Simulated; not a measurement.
# Ba3Na: the cost of one run

Program: an electronic-structure code. Level of theory: DFT PBE, scalar-relativistic, plane waves, PAW. These are calculated values, not measurements.

### Step 1. The system as given

It takes space group P6_3/mmc (No. 194, hexagonal). The conventional cell has a = 8.524 Å, b = 8.524 Å, c = 6.841 Å, α = 90.00°, β = 90.00°, γ = 120.00°. Around Na (site symmetry -6m2) lie 12 Ba at 4.21 to 4.26 Å. Around Ba (site symmetry mm2) lie 4 Na at 4.21 to 4.26 Å and 8 Ba at 4.22 to 4.27 Å.

As a file:

```
Na Ba
1.0
     8.52354    0.00000    0.00000
    -4.26177    7.38160    0.00000
     0.00000    0.00000    6.84145
Na Ba
2 6
Cartesian
  0.0000 4.9211 1.7104
  4.2618 2.4605 5.1311
  4.2618 4.9161 1.7104
  -2.1266 6.1489 5.1311
  2.1351 1.2327 1.7104
  0.0000 2.4655 5.1311
  6.3884 1.2327 1.7104
  2.1266 6.1489 5.1311
```

This is candidate A: Ni3Sn (D0_19) type (P6_3/mmc, No. 194).

(A quick probe on a coarse mesh, which set the mesh and smearing, is not shown.)

### Step 3. Relaxing cell and atoms (candidate A)

input.yaml

```yaml
crystal:
  lattice:
    - [8.5235372429, 0.0, 0.0]
    - [-4.2617686214, 7.3815997824, 0.0]
    - [0.0, 0.0, 6.8414537537]
  atoms:
    - { symbol: Na, position: [0.3333333333, 0.6666666667, 0.25] }
    - { symbol: Na, position: [0.6666666667, 0.3333333333, 0.75] }
    - { symbol: Ba, position: [0.833, 0.666, 0.25] }
    - { symbol: Ba, position: [0.167, 0.833, 0.75] }
    - { symbol: Ba, position: [0.334, 0.167, 0.25] }
    - { symbol: Ba, position: [0.167, 0.334, 0.75] }
    - { symbol: Ba, position: [0.833, 0.167, 0.25] }
    - { symbol: Ba, position: [0.666, 0.833, 0.75] }
basis:
  ecutwfc: 420
kpoints:
  mp_grid: { grid: [6, 6, 6] }
hamiltonian:
  xc: pbe
scf:
  occupations: { method: gaussian, width: 0.1 }
output:
  forces: true
  stress: true
  eigenvalues: true
relax:
  adjacent_minimum: "off"
  f_tol: 0.01
  max_steps: 80
  cell: { stress_tol: 0.05 }
```

Launch:

```bash
> dft run input.yaml --threads 1 --pin off --max-ram 2560MiB --backend cpu --events-out ev --progress --plain --runs-dir out
```

What time and memory should one allow on 1 thread of Arm Neoverse V1, shared host?

About 5.5 min, with a peak of 0.83 GiB.
